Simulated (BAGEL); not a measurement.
**BBr2F (dibromofluoroborane): HF/cc-pVDZ (density fitting with cc-pvqz-jkfit)**

What is the vertical singlet–triplet gap of BBr2F (dibromofluoroborane) at HF/cc-pVDZ (density fitting with cc-pvqz-jkfit)? 

The results are computed with BAGEL 1.2.2.

6 further runs of the same task are left out: 6 set aside as unsound or not needed.

**1. The system as given**

BBr2F: 4 atoms, total charge 0, spin state singlet. SMILES: `FB(Br)Br`. The shape is that of a PBE0-D4/def2-TZVP optimisation.

Bond lengths: F1–B2 1.307 Å, B2–Br3 1.901 Å, B2–Br4 1.901 Å. Angles: F1–B2–Br3 119.1°, F1–B2–Br4 119.1°, Br3–B2–Br4 121.7°.

**2. The energy at HF/cc-pVDZ (density fitting with cc-pvqz-jkfit)**

input.json reads:

```json
{ "bagel": [

{
  "title": "molecule",
  "basis": "cc-pvdz.json",
  "df_basis": "cc-pvqz-jkfit",
  "angstrom": true,
  "geometry": [
    { "atom": "F", "xyz": [       1.316550,       0.465960,       0.364370 ] },
    { "atom": "B", "xyz": [       0.123960,       0.043770,       0.034160 ] },
    { "atom": "Br", "xyz": [      -0.483040,      -1.629420,       0.701450 ] },
    { "atom": "Br", "xyz": [      -0.957470,       1.119690,      -1.099980 ] }
  ]
},

{ "title": "hf" },

{ "title": "print", "file": "orbitals.molden", "orbitals": true }

]}
```

The basis set cc-pVDZ is read from a file made from the Basis Set Exchange's data (not shown).

On the command line:

```console
$ BAGEL_NUM_THREADS=1 BAGEL input.json > input.out
```

Standard output:

```text
* using 1 threads per process

  ===============================================================
  ===============================================================

  *** Geometry ***

  { "atom" : "F", "xyz" : [      2.487919,      0.880537,      0.688560 ] },
  { "atom" : "B", "xyz" : [      0.234250,      0.082713,      0.064553 ] },
  { "atom" : "Br", "xyz" : [     -0.912813,     -3.079158,      1.325548 ] },
  { "atom" : "Br", "xyz" : [     -1.809356,      2.115907,     -2.078661 ] },

  Number of auxiliary basis functions:      648

  Since a DF basis is specified, we compute 2- and 3-index integrals:
    o Being stored without compression. Storage requirement is 0.035 GB

  Number of basis functions:       82
  Number of electrons      :       84

    * METHOD: MOLECULE                             0.42

  *** RHF ***

  === Nuclear Repulsion ===
   430.6630164203

      * DIIS with orbital gradients will be used.

  === RHF iteration (cc-pvdz.json) ===
      0      -5268.92305828          0.01060745           0.20
      1      -5268.99178613          0.00741212           0.19
      2      -5269.03076384          0.00080467           0.19
      3      -5269.03158645          0.00011852           0.19
      4      -5269.03160561          0.00003509           0.19
      5      -5269.03160737          0.00000858           0.19
      6      -5269.03160746          0.00000269           0.19
      7      -5269.03160747          0.00000128           0.19
      8      -5269.03160747          0.00000043           0.19
      9      -5269.03160747          0.00000013           0.19
     10      -5269.03160747          0.00000003           0.19
     11      -5269.03160747          0.00000001           0.19
    * SCF iteration converged.

    * Permanent dipole moment:
           (    0.092006,     0.032720,     0.025631) a.u.

    * METHOD: HF                                   2.58

    * METHOD: PRINT                                0.01

  ===============================================================
```

It took 3.3 s on 1 thread of Arm Neoverse V2, shared host; peak memory 0.17 GiB.

**3. The triplet at the same level**

input.json, as its differences from that of step 2:

```diff
@@ -15,5 +15,12 @@
 
-{ "title": "hf" },
+{
+  "title": "uhf",
+  "nopen": 2
+},
 
-{ "title": "print", "file": "orbitals.molden", "orbitals": true }
+{
+  "title": "print",
+  "file": "orbitals.molden",
+  "orbitals": true
+}
```

The basis set cc-pVDZ is read from a file made from the Basis Set Exchange's data (not shown).

On the command line:

```console
$ BAGEL_NUM_THREADS=1 BAGEL input.json > input.out
```

Standard output:

```text
* using 1 threads per process

  ===============================================================
  ===============================================================

  *** Geometry ***

  { "atom" : "F", "xyz" : [      2.487919,      0.880537,      0.688560 ] },
  { "atom" : "B", "xyz" : [      0.234250,      0.082713,      0.064553 ] },
  { "atom" : "Br", "xyz" : [     -0.912813,     -3.079158,      1.325548 ] },
  { "atom" : "Br", "xyz" : [     -1.809356,      2.115907,     -2.078661 ] },

  Number of auxiliary basis functions:      648

  Since a DF basis is specified, we compute 2- and 3-index integrals:
    o Being stored without compression. Storage requirement is 0.035 GB

  Number of basis functions:       82
  Number of electrons      :       84

    * METHOD: MOLECULE                             0.45

  *** Open-shell HF ***

  === Nuclear Repulsion ===
   430.6630164203

      * DIIS with orbital gradients will be used.

  === UHF iteration (cc-pvdz.json) ===
      0      -5268.66209870          0.02169799           0.39
      1      -5268.75347986          0.01394071           0.37
      2      -5268.78168687          0.00804859           0.38
      3      -5268.79668905          0.00065671           0.37
      4      -5268.79715239          0.00019067           0.38
      5      -5268.79723007          0.00008898           0.38
      6      -5268.79726525          0.00004228           0.38
      7      -5268.79727372          0.00002199           0.38
      8      -5268.79727501          0.00001378           0.38
      9      -5268.79727555          0.00000824           0.35
     10      -5268.79727584          0.00000415           0.36
     11      -5268.79727592          0.00000216           0.38
     12      -5268.79727595          0.00000107           0.38
     13      -5268.79727595          0.00000076           0.38
     14      -5268.79727595          0.00000074           0.38
     15      -5268.79727596          0.00000077           0.38
     16      -5268.79727595          0.00000068           0.38
     17      -5268.79727595          0.00000058           0.38
     18      -5268.79727595          0.00000030           0.36
     19      -5268.79727595          0.00000018           0.38
     20      -5268.79727595          0.00000014           0.38
     21      -5268.79727595          0.00000011           0.38
     22      -5268.79727595          0.00000007           0.38
     23      -5268.79727595          0.00000005           0.38
     24      -5268.79727595          0.00000005           0.37
     25      -5268.79727595          0.00000005           0.37
     26      -5268.79727595          0.00000005           0.37
     27      -5268.79727595          0.00000005           0.38
     28      -5268.79727595          0.00000005           0.37
     29      -5268.79727595          0.00000004           0.35
     30      -5268.79727595          0.00000004           0.38
     31      -5268.79727595          0.00000003           0.38
     32      -5268.79727595          0.00000001           0.38
     33      -5268.79727595          0.00000001           0.38
     34      -5268.79727595          0.00000001           0.38
    * SCF iteration converged.

    * S^2 (UHF) is 2.0350

    * Permanent dipole moment:
           (    0.723557,     0.255746,     0.199599) a.u.

    * METHOD: UHF                                 13.44

    * METHOD: PRINT                                0.01

  ===============================================================
```

Wall time 14 s (1 thread of Arm Neoverse V2, shared host); peak memory 0.17 GiB.

**4. What came out**

At HF/cc-pVDZ (density fitting with cc-pvqz-jkfit):

| quantity | value |
| --- | --- |
| singlet: total energy | -5269.03161 Eh |
| singlet: dipole moment | 0.26 D |
| singlet: HOMO energy | -11.54 eV |
| singlet: LUMO energy | 2.61 eV |
| singlet: HOMO–LUMO gap | 14.15 eV |
| triplet: total energy | -5268.79728 Eh |
| triplet: dipole moment | 2.02 D |
| triplet: ⟨S²⟩ | 2.035 |
| vertical energy of the triplet above the singlet | 6.376 eV |

In words: At this shape the triplet lies 6.38 eV (615 kJ/mol) above the singlet.
